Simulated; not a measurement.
# C2H10O3Si2: molecular dynamics

Aim: follow the molecule's vibrations and see whether its bonds hold. The start is relaxed first. Runs: 250 steps of 0.5 fs under a Langevin thermostat at 300 K; 250 steps of 1 fs at constant energy (fourth-order Milne integrator), with velocities drawn for 100 K. SMILES of the start: CO[SiH](OC)O[SiH3].

Program: an electronic-structure code. Level of theory: RKS PBE-D4/STO-3G. These are calculated values, not measurements.

## (1) Starting point

Bond lengths (14 of 16 bonds, heavy atoms first): Si1–O3 1.680 Å, O3–C4 1.420 Å, Si1–O8 1.679 Å, O8–Si9 1.680 Å, Si1–O13 1.679 Å, O13–C14 1.420 Å, Si1–H2 1.460 Å, C4–H5 1.110 Å, C4–H6 1.110 Å, C4–H7 1.110 Å, Si9–H10 1.460 Å, Si9–H11 1.460 Å, Si9–H12 1.460 Å, C14–H15 1.110 Å. Angles (14 of 27 angles, heavy atoms first): O3–Si1–O8 109.5°, O3–Si1–O13 109.5°, O8–Si1–O13 109.5°, Si1–O3–C4 125.0°, Si1–O8–Si9 125.0°, Si1–O13–C14 125.0°, H2–Si1–O3 109.4°, H2–Si1–O8 109.5°, H2–Si1–O13 109.5°, O3–C4–H5 109.5°, O3–C4–H6 109.5°, O3–C4–H7 109.5°, O8–Si9–H10 109.5°, O8–Si9–H11 109.5°.

As a file:

```xyz
17

Si    0.0000    0.0000    0.0000
H     0.0000    0.0000    1.4600
O     1.5842    0.0000   -0.5594
C     2.3503   -1.1632   -0.8360
H     1.7187   -1.9052   -1.3675
H     3.2179   -0.8926   -1.4733
H     2.7141   -1.6023    0.1163
O    -0.7913    1.3709   -0.5594
Si   -2.4002    1.4263   -1.0396
H    -3.2124    0.6421   -0.1138
H    -2.8620    2.8114   -1.0378
H    -2.5267    0.8736   -2.3850
O    -0.7913   -1.3709   -0.5594
C    -1.5365   -2.2685    0.2501
H    -1.2251   -2.1576    1.3097
H    -2.6187   -2.0400    0.1571
H    -1.3490   -3.3106   -0.0830
```

## (2) Preparing the start

Contents of input.yaml:

```yaml
crystal:
  periodic: [false, false, false]
  atoms:
    - { symbol: Si, position_ang: [0.0, 0.0, 0.0] }
    - { symbol: H, position_ang: [0.0, 0.0, 1.46] }
    - { symbol: O, position_ang: [1.5842, 0.0, -0.5594] }
    - { symbol: C, position_ang: [2.3503, -1.1632, -0.836] }
    - { symbol: H, position_ang: [1.7187, -1.9052, -1.3675] }
    - { symbol: H, position_ang: [3.2179, -0.8926, -1.4733] }
    - { symbol: H, position_ang: [2.7141, -1.6023, 0.1163] }
    - { symbol: O, position_ang: [-0.7913, 1.3709, -0.5594] }
    - { symbol: Si, position_ang: [-2.4002, 1.4263, -1.0396] }
    - { symbol: H, position_ang: [-3.2124, 0.6421, -0.1138] }
    - { symbol: H, position_ang: [-2.862, 2.8114, -1.0378] }
    - { symbol: H, position_ang: [-2.5267, 0.8736, -2.385] }
    - { symbol: O, position_ang: [-0.7913, -1.3709, -0.5594] }
    - { symbol: C, position_ang: [-1.5365, -2.2685, 0.2501] }
    - { symbol: H, position_ang: [-1.2251, -2.1576, 1.3097] }
    - { symbol: H, position_ang: [-2.6187, -2.04, 0.1571] }
    - { symbol: H, position_ang: [-1.349, -3.3106, -0.083] }
basis:
  gaussian: { orbitals: STO-3G }
hamiltonian:
  xc: pbe
  dispersion: d4
relax:
  f_tol: 0.02
  max_steps: 40
```

Launch:

```console
> dft run input.yaml --threads 1 --pin off --max-ram 2048MiB --backend cpu --events-out ev --progress --plain --runs-dir out
```

What it wrote (excerpt; [...] marks lines left out):

```text
Warning: RAYON_NUM_THREADS=1 ignored (pool sized by the plan → 1); use --threads N
[...]
Functional definition: PBE
[...]
760 factors; integrals over basis functions are off by at most 9.6e-6 eV
[...]
mean field -23822.40467903 eV, -875.4572245484 hartree, gradient 1.5e-5 eV, S^2 0.000000; 0 other end points of the search recorded, 0 dependent functions left out
[...]
reference -23822.40470928 eV, -875.4572256602 hartree; 37, 37 occupied and 16, 16 virtual orbitals, 760 factors
relax step   1: F+E_penalty+E_count = -23822.80654675 eV  Δ(F+E_penalty+E_count) = +0.000e0 eV  max|allowed force component| = 2.626e0 eV/Å  Δτ_max = 0.0000 Å  (25 SCF iters, accepted)
[...]
relax step   4: F+E_penalty+E_count = -23823.39165293 eV  Δ(F+E_penalty+E_count) = -5.528e-2 eV  max|allowed force component| = 2.598e-1 eV/Å  Δτ_max = 0.2000 Å  (27 SCF iters, accepted)
[...]
relax step   7: F+E_penalty+E_count = -23823.46188535 eV  Δ(F+E_penalty+E_count) = -1.576e-2 eV  max|allowed force component| = 3.486e-1 eV/Å  Δτ_max = 0.1950 Å  (27 SCF iters, accepted)
[...]
relax step  10: F+E_penalty+E_count = -23823.51663074 eV  Δ(F+E_penalty+E_count) = -2.660e-2 eV  max|allowed force component| = 1.126e-1 eV/Å  Δτ_max = 0.1998 Å  (26 SCF iters, accepted)
[...]
relax step  12: F+E_penalty+E_count = -23823.52978875 eV  Δ(F+E_penalty+E_count) = -1.113e-2 eV  max|allowed force component| = 9.572e-2 eV/Å  Δτ_max = 0.0452 Å  (27 SCF iters, accepted)
[...]
relax step  13: F+E_penalty+E_count = -23823.53434109 eV  Δ(F+E_penalty+E_count) = -4.552e-3 eV  max|allowed force component| = 3.977e-2 eV/Å  Δτ_max = 0.1371 Å  (26 SCF iters, accepted)
[...]
```

## (3) The output, continued: start relaxed

The log, continued (excerpt; [...] marks lines left out):

```text
763 factors; integrals over basis functions are off by at most 2.0e-5 eV
mean field -23823.12494059 eV, -875.4836936725 hartree, gradient 1.8e-5 eV, S^2 0.000000; 0 other end points of the search recorded, 0 dependent functions left out
[...]
reference -23823.12497089 eV, -875.4836947861 hartree; 37, 37 occupied and 16, 16 virtual orbitals, 763 factors
relax step  14: F+E_penalty+E_count = -23823.53644190 eV  Δ(F+E_penalty+E_count) = -2.101e-3 eV  max|allowed force component| = 6.098e-2 eV/Å  Δτ_max = 0.0829 Å  (27 SCF iters, accepted)
[...]
relax step  16: F+E_penalty+E_count = -23823.53879473 eV  Δ(F+E_penalty+E_count) = -7.172e-4 eV  max|allowed force component| = 4.825e-2 eV/Å  Δτ_max = 0.0339 Å  (27 SCF iters, accepted)
[...]
Atom 7 at    -1.153859     1.053616     0.239952 Å, force     0.003478    -0.000823    -0.000020 eV/Å
Atom 8 at    -2.081375     1.361143    -1.180408 Å, force    -0.004431    -0.001399     0.001288 eV/Å
Atom 9 at    -3.100504     0.333749    -1.395246 Å, force     0.005671     0.004905    -0.003186 eV/Å
Atom 10 at    -2.746007     2.633555    -0.936130 Å, force     0.003392    -0.003216    -0.004166 eV/Å
Atom 11 at    -1.272242     1.464178    -2.394092 Å, force    -0.006739     0.000224     0.005308 eV/Å
Atom 12 at    -0.841187    -1.711885    -0.475477 Å, force    -0.001361     0.001043    -0.000400 eV/Å
Atom 13 at    -1.698752    -2.301885     0.560470 Å, force     0.001841     0.000097    -0.000113 eV/Å
Atom 14 at    -1.167271    -2.514230     1.524204 Å, force     0.000198     0.000185     0.001119 eV/Å
Atom 15 at    -2.595578    -1.677203     0.810499 Å, force    -0.000505    -0.000141    -0.000939 eV/Å
Atom 16 at    -2.075303    -3.273783     0.165936 Å, force     0.000034    -0.000006    -0.000102 eV/Å
Dipole moment:    -0.008323    -0.157393     0.171867 e Å
```

It took 2 min on 1 thread of Arm Neoverse V1, shared host; peak memory 0.14 GiB.

Relaxation path:

```
step  energy from step 1 (eV)  largest force component (eV/Å)
   1                   0.0000                          2.6262
   2                  -0.3938                          0.9661
   3                  -0.5298                          0.4223
   4                  -0.5851                          0.2598
   5                  -0.6061                          0.3331
   6                  -0.6396                          0.2239
   7                  -0.6553                          0.3486
   8                  -0.6735                          0.2280
   9                  -0.6835                          0.2362
  10                  -0.7101                          0.1126
  11                  -0.7121                          0.3135
  12                  -0.7232                          0.0957
  13                  -0.7278                          0.0398
  14                  -0.7299                          0.0610
  15                  -0.7315                          0.0633
  16                  -0.7322                          0.0482
  17                  -0.7330                          0.0409
  18                  -0.7334                          0.0311
  19                  -0.7336                          0.0354
  20                  -0.7338                          0.0221
  21                  -0.7339                          0.0081
  22                  -0.7339                          0.0076
  23                  -0.7339                          0.0067
```

Step 1 is the start.

After: Bond lengths (14 of 16 bonds, heavy atoms first): Si1–O3 1.732 Å, O3–C4 1.470 Å, Si1–O8 1.698 Å, O8–Si9 1.724 Å, Si1–O13 1.739 Å, O13–C14 1.469 Å, Si1–H2 1.469 Å, C4–H5 1.120 Å, C4–H6 1.114 Å, C4–H7 1.121 Å, Si9–H10 1.463 Å, Si9–H11 1.456 Å, Si9–H12 1.462 Å, C14–H15 1.121 Å. Angles (14 of 27 angles, heavy atoms first): O3–Si1–O8 106.8°, O3–Si1–O13 104.7°, O8–Si1–O13 113.5°, Si1–O3–C4 109.2°, Si1–O8–Si9 115.2°, Si1–O13–C14 109.6°, H2–Si1–O3 114.1°, H2–Si1–O8 106.4°, H2–Si1–O13 111.5°, O3–C4–H5 113.6°, O3–C4–H6 107.2°, O3–C4–H7 113.7°, O8–Si9–H10 111.7°, O8–Si9–H11 105.3°.

## (4) Run 1

250 steps of 0.5 fs under a Langevin thermostat at 300 K, from the relaxed start.

Contents of input.yaml:

```yaml
crystal:
  periodic: [false, false, false]
  atoms:
    - { symbol: Si, position_ang: [-0.092421, -0.26789, 0.138764] }
    - { symbol: H, position_ang: [0.443696, -0.473299, 1.490768] }
    - { symbol: O, position_ang: [1.106049, 0.142643, -1.042552] }
    - { symbol: C, position_ang: [2.156804, -0.884917, -1.042007] }
    - { symbol: H, position_ang: [1.788195, -1.902543, -1.331234] }
    - { symbol: H, position_ang: [2.917496, -0.57841, -1.796412] }
    - { symbol: H, position_ang: [2.684257, -0.98944, -0.058034] }
    - { symbol: O, position_ang: [-1.153859, 1.053616, 0.239952] }
    - { symbol: Si, position_ang: [-2.081375, 1.361143, -1.180408] }
    - { symbol: H, position_ang: [-3.100504, 0.333749, -1.395246] }
    - { symbol: H, position_ang: [-2.746007, 2.633555, -0.93613] }
    - { symbol: H, position_ang: [-1.272242, 1.464178, -2.394092] }
    - { symbol: O, position_ang: [-0.841187, -1.711885, -0.475477] }
    - { symbol: C, position_ang: [-1.698752, -2.301885, 0.56047] }
    - { symbol: H, position_ang: [-1.167271, -2.51423, 1.524204] }
    - { symbol: H, position_ang: [-2.595578, -1.677203, 0.810499] }
    - { symbol: H, position_ang: [-2.075303, -3.273783, 0.165936] }
basis:
  gaussian: { orbitals: STO-3G }
hamiltonian:
  xc: pbe
  dispersion: d4
md:
  timestep: 0.5
  n_steps: 250
  ensemble: nvt_langevin
  temperature: 300.0
  initial_velocities: maxwell_boltzmann
  seed: 20215
  friction: 0.005
```

Launch:

```console
> dft run input.yaml --threads 1 --pin off --max-ram 2048MiB --backend cpu --events-out ev --progress --plain --runs-dir out
```

What it wrote (excerpt; [...] marks lines left out):

```text
Warning: RAYON_NUM_THREADS=1 ignored (pool sized by the plan → 1); use --threads N
[...]
[... 1 set-up line as earlier in the session ...]
[...]
762 factors; integrals over basis functions are off by at most 1.3e-5 eV
[...]
mean field -23823.13075255 eV, -875.4839072581 hartree, gradient 1.8e-5 eV, S^2 0.000000; 0 other end points of the search recorded, 0 dependent functions left out
[...]
reference -23823.13078284 eV, -875.4839083714 hartree; 37, 37 occupied and 16, 16 virtual orbitals, 762 factors
md step     0: t =     0.00 fs  T =   282.4 K  F+E_penalty+E_count = -23823.54056566 eV  E_kin = 0.620448 eV  (25 SCF iters)
[...]
md step    31: t =    15.50 fs  T =   166.8 K  F+E_penalty+E_count = -23823.28610916 eV  E_kin = 0.366502 eV  (29 SCF iters)
[...]
md step    62: t =    31.00 fs  T =   173.7 K  F+E_penalty+E_count = -23823.35175822 eV  E_kin = 0.381727 eV  (29 SCF iters)
[...]
md step    93: t =    46.50 fs  T =   148.0 K  F+E_penalty+E_count = -23823.21695889 eV  E_kin = 0.325124 eV  (29 SCF iters)
[...]
md step   123: t =    61.50 fs  T =   133.9 K  F+E_penalty+E_count = -23823.13495184 eV  E_kin = 0.294244 eV  (22 SCF iters)
md step   124: t =    62.00 fs  T =   130.8 K  F+E_penalty+E_count = -23823.13770511 eV  E_kin = 0.287396 eV  (23 SCF iters)
```

## (5) The output, continued: dynamics from the start

Output, continued (excerpt; [...] marks lines left out):

```text
md step   125: t =    62.50 fs  T =   133.4 K  F+E_penalty+E_count = -23823.15205617 eV  E_kin = 0.293239 eV  (23 SCF iters)
[...]
md step   156: t =    78.00 fs  T =   167.4 K  F+E_penalty+E_count = -23823.17055094 eV  E_kin = 0.367860 eV  (28 SCF iters)
[...]
md step   187: t =    93.50 fs  T =   185.4 K  F+E_penalty+E_count = -23823.16820849 eV  E_kin = 0.407348 eV  (29 SCF iters)
[...]
md step   218: t =   109.00 fs  T =   237.8 K  F+E_penalty+E_count = -23823.21753920 eV  E_kin = 0.522497 eV  (29 SCF iters)
[...]
md step   249: t =   124.50 fs  T =   243.6 K  F+E_penalty+E_count = -23823.18609256 eV  E_kin = 0.535249 eV  (29 SCF iters)
[...]
md step   250: t =   125.00 fs  T =   232.0 K  F+E_penalty+E_count = -23823.17205642 eV  E_kin = 0.509838 eV  (26 SCF iters)
Total energy: -23823.17208670 eV, -875.4854262602 hartree
[...]
Atom 7 at    -1.188697     1.054210     0.327427 Å, force     0.250616     0.068488     0.178703 eV/Å
Atom 8 at    -1.667601     1.579952    -1.236986 Å, force    -0.229281     2.647062     0.961132 eV/Å
Atom 9 at    -2.002006     0.429010    -1.941292 Å, force    -0.649148    -1.368977    -1.426481 eV/Å
Atom 10 at    -2.844038     2.514292    -1.029004 Å, force     0.876281    -0.969622    -0.181057 eV/Å
Atom 11 at    -0.654463     2.388937    -1.963065 Å, force    -0.253106    -0.464590     0.224315 eV/Å
Atom 12 at    -0.716883    -1.774044    -0.197578 Å, force    -0.329372    -0.215022    -0.059761 eV/Å
Atom 13 at    -1.954959    -2.084180     0.547007 Å, force     0.300668    -0.553657    -0.053239 eV/Å
Atom 14 at    -1.903574    -1.879663     1.657959 Å, force    -0.043960    -0.020684    -0.389233 eV/Å
Atom 15 at    -2.857776    -1.557915     0.129020 Å, force     0.133280    -0.080369     0.161632 eV/Å
Atom 16 at    -2.102154    -3.197241     0.413807 Å, force    -0.160040     0.570137     0.135451 eV/Å
Dipole moment:    -0.132813    -0.165984    -0.013809 e Å
```

It took 20 min on 1 thread of Arm Neoverse V1, shared host; peak memory 0.11 GiB.

## (6) What the atoms did

The trajectory, every 18 steps (energies from step 0):

```
time (fs)  T (K)  potential energy change (meV/atom)
      0.0    282                                 0.0
      9.0     97                                22.2
     18.0    155                                15.9
     27.0    150                                14.8
     36.0    105                                19.4
     45.0    173                                14.2
     54.0    170                                19.0
     63.0    145                                21.6
     72.0    192                                15.7
     81.0    156                                24.2
     90.0    239                                15.6
     99.0    191                                23.7
    108.0    216                                21.4
    117.0    231                                19.9
    125.0    232                                21.7
```

time (fs), T (K) and a bar:
```
      0.0        282 ##############################
      5.5        169 ##########
     11.0        171 ###########
     16.5        157 ########
     21.5        134 ####
     27.0        150 #######
     32.5        156 ########
     38.0        158 ########
     43.5        186 #############
     49.0        109 
     54.5        164 #########
     60.0        156 ########
     65.0        175 ###########
     70.5        206 #################
     76.0        182 #############
     81.5        164 #########
     87.0        186 #############
     92.5        216 ###################
     98.0        201 ################
    103.5        241 #######################
    108.5        225 ####################
    114.0        225 ####################
    119.5        216 ##################
    125.0        232 #####################
```

## (7) Frames from the trajectory

Positions (Å) and forces (eV/Å):

```xyz
17
time_fs=21.0 T=149 dE=0.2717
Si   -0.077   -0.252    0.125   -0.401   -0.429   -0.066
H     0.402   -0.397    1.483    0.230   -0.136    0.476
O     1.178    0.119   -1.008   -0.046    0.547    0.156
C     2.133   -0.989   -1.047   -1.028   -0.759   -0.947
H     1.585   -1.952   -1.211    0.224   -0.230    0.083
H     2.757   -0.851   -1.951    0.361    0.194   -0.072
H     2.791   -1.139   -0.175    0.324    0.268    0.630
O    -1.173    1.036    0.234    0.023    0.100   -0.079
Si   -2.070    1.401   -1.181    0.419    2.015   -0.658
H    -2.992    0.408   -1.590   -0.816   -1.000   -0.066
H    -2.859    2.648   -0.864    0.690   -0.944   -0.194
H    -1.234    1.634   -2.406   -0.309    0.007    0.811
O    -0.834   -1.730   -0.456   -0.169    0.710    0.521
C    -1.788   -2.261    0.557    0.480   -0.208   -0.631
H    -1.289   -2.607    1.495    0.069    0.040    0.082
H    -2.677   -1.639    0.869    0.435    0.145   -0.391
H    -2.163   -3.156    0.021   -0.485   -0.320    0.344
17
time_fs=41.5 T=183 dE=0.2284
Si   -0.079   -0.265    0.136    0.431    0.603    0.074
H     0.506   -0.434    1.491   -0.374    0.094   -0.214
O     1.217    0.123   -0.989   -0.769   -0.306   -0.162
C     2.074   -1.073   -1.093   -0.371   -0.064    0.149
H     1.574   -2.060   -1.304   -0.196    0.386   -0.004
H     2.800   -0.905   -1.905    0.273    0.190   -0.376
H     2.648   -1.205   -0.162    0.508   -0.275    0.541
O    -1.205    1.031    0.225    0.457   -0.227    0.065
Si   -2.066    1.460   -1.209   -0.293   -2.734    0.246
H    -2.951    0.317   -1.656    0.573    0.849    0.290
H    -2.873    2.547   -0.858   -0.845    1.248    0.396
H    -1.231    1.789   -2.305    0.719    0.364   -0.866
O    -0.787   -1.737   -0.434    0.260   -0.096   -0.344
C    -1.817   -2.188    0.501    0.490    0.711    0.604
H    -1.410   -2.509    1.507   -0.128    0.014   -0.334
H    -2.571   -1.384    0.702   -0.257   -0.267    0.030
H    -2.301   -3.051    0.026   -0.477   -0.489   -0.095
17
time_fs=62.5 T=133 dE=0.3885
Si   -0.070   -0.241    0.161   -0.724   -0.074    0.389
H     0.291   -0.300    1.568    0.334   -0.188    0.302
O     1.176    0.081   -0.948    0.994   -0.211   -0.771
C     2.015   -1.142   -1.160   -1.331    0.707    0.767
H     1.453   -1.995   -1.607   -0.068   -0.033   -0.076
H     2.812   -0.843   -1.836    0.790    0.169   -0.657
H     2.463   -1.493   -0.209    0.298   -0.222    0.229
O    -1.183    1.031    0.196   -0.141   -0.110   -0.137
Si   -2.033    1.472   -1.234    1.206    2.466    0.613
H    -2.884    0.456   -1.764   -0.490   -0.616   -0.427
H    -2.819    2.657   -0.720    0.326   -1.016   -0.637
H    -1.041    2.013   -2.241   -0.890   -0.578    0.427
O    -0.737   -1.725   -0.411   -0.367   -0.994   -0.191
C    -1.846   -2.125    0.495    1.537    1.961    1.071
H    -1.450   -2.387    1.534   -0.423   -0.054   -0.619
H    -2.476   -1.201    0.624   -0.659   -0.733    0.203
H    -2.408   -2.975    0.102   -0.391   -0.474   -0.486
17
time_fs=83.5 T=212 dE=0.2706
Si   -0.072   -0.249    0.229    0.954    0.900   -0.716
H     0.506   -0.326    1.612   -0.568    0.044   -0.480
O     1.214    0.088   -0.940   -0.337    0.264    0.827
C     1.958   -1.151   -1.230   -1.181    0.239    0.417
H     1.314   -1.800   -1.841   -0.143   -0.784   -0.475
H     2.820   -0.869   -1.827    0.945    0.249   -0.547
H     2.306   -1.761   -0.365    0.094    0.117    0.298
O    -1.210    1.018    0.185    0.434    0.139    0.813
Si   -1.963    1.542   -1.250   -0.070   -1.102   -0.522
H    -2.641    0.414   -1.890   -0.034   -0.005   -0.036
H    -2.994    2.511   -0.957   -0.016    0.304    0.377
H    -1.064    2.075   -2.251    0.319    0.278   -0.107
O    -0.758   -1.711   -0.355   -0.195   -0.298    0.044
C    -1.893   -2.062    0.512    0.628    0.155    0.320
H    -1.567   -2.228    1.584   -0.357   -0.015   -0.333
H    -2.702   -1.284    0.507   -0.066   -0.195    0.059
H    -2.283   -3.013    0.109   -0.406   -0.288    0.062
17
time_fs=104.0 T=239 dE=0.3075
Si   -0.063   -0.205    0.234   -0.861   -1.226   -0.115
H     0.318   -0.271    1.622    0.380   -0.084    0.606
O     1.248    0.088   -0.840   -0.247    0.617   -0.048
C     1.885   -1.145   -1.280   -1.123   -0.580    0.487
H     1.281   -1.762   -1.993   -0.178    0.042    0.073
H     2.765   -0.832   -1.806    1.544    0.358   -0.860
H     2.198   -1.820   -0.453    0.095   -0.162    0.189
O    -1.207    1.040    0.283   -0.316    0.267   -0.867
Si   -1.842    1.554   -1.258    0.497   -0.587   -0.651
H    -2.448    0.530   -2.199    0.451    0.548    0.975
H    -2.852    2.502   -0.875   -0.394    0.329   -0.019
H    -0.788    2.232   -2.046   -0.318   -0.121    0.243
O    -0.770   -1.756   -0.256    0.649    1.027    0.043
C    -1.964   -2.062    0.535    0.528   -0.685   -0.103
H    -1.829   -2.073    1.655   -0.006    0.275   -0.266
H    -2.859   -1.443    0.276   -0.059    0.044    0.111
H    -2.147   -3.118    0.232   -0.643   -0.064    0.203
17
time_fs=125.0 T=232 dE=0.3685
Si   -0.089   -0.248    0.297    0.620    0.665    0.517
H     0.394   -0.308    1.692   -0.184   -0.096   -0.126
O     1.257    0.155   -0.753   -0.360   -0.890   -0.754
C     1.802   -1.123   -1.334   -0.552    0.578    1.199
H     1.166   -1.717   -2.032   -0.427    0.301    0.043
H     2.715   -0.869   -1.874    0.743    0.332   -0.421
H     2.078   -1.792   -0.494    0.264   -0.503   -0.011
O    -1.189    1.054    0.327    0.251    0.069    0.179
Si   -1.668    1.580   -1.237   -0.229    2.647    0.961
H    -2.002    0.429   -1.941   -0.649   -1.369   -1.427
H    -2.844    2.514   -1.029    0.876   -0.970   -0.181
H    -0.654    2.389   -1.963   -0.253   -0.465    0.224
O    -0.717   -1.774   -0.198   -0.329   -0.215   -0.060
C    -1.955   -2.084    0.547    0.301   -0.554   -0.053
H    -1.904   -1.880    1.658   -0.044   -0.021   -0.389
H    -2.858   -1.558    0.129    0.133   -0.080    0.162
H    -2.102   -3.197    0.414   -0.160    0.570    0.136
```

Reading of run 1. Against a set 300 K the second half averages 202 K, going from 133 to 232 K over that half; 20 meV/atom has gone into potential energy, and a thermostat that acts over some 200 fs has not made it up in 125 fs. The bonding pattern survives the run.

(Continued in part 2 of 2.)
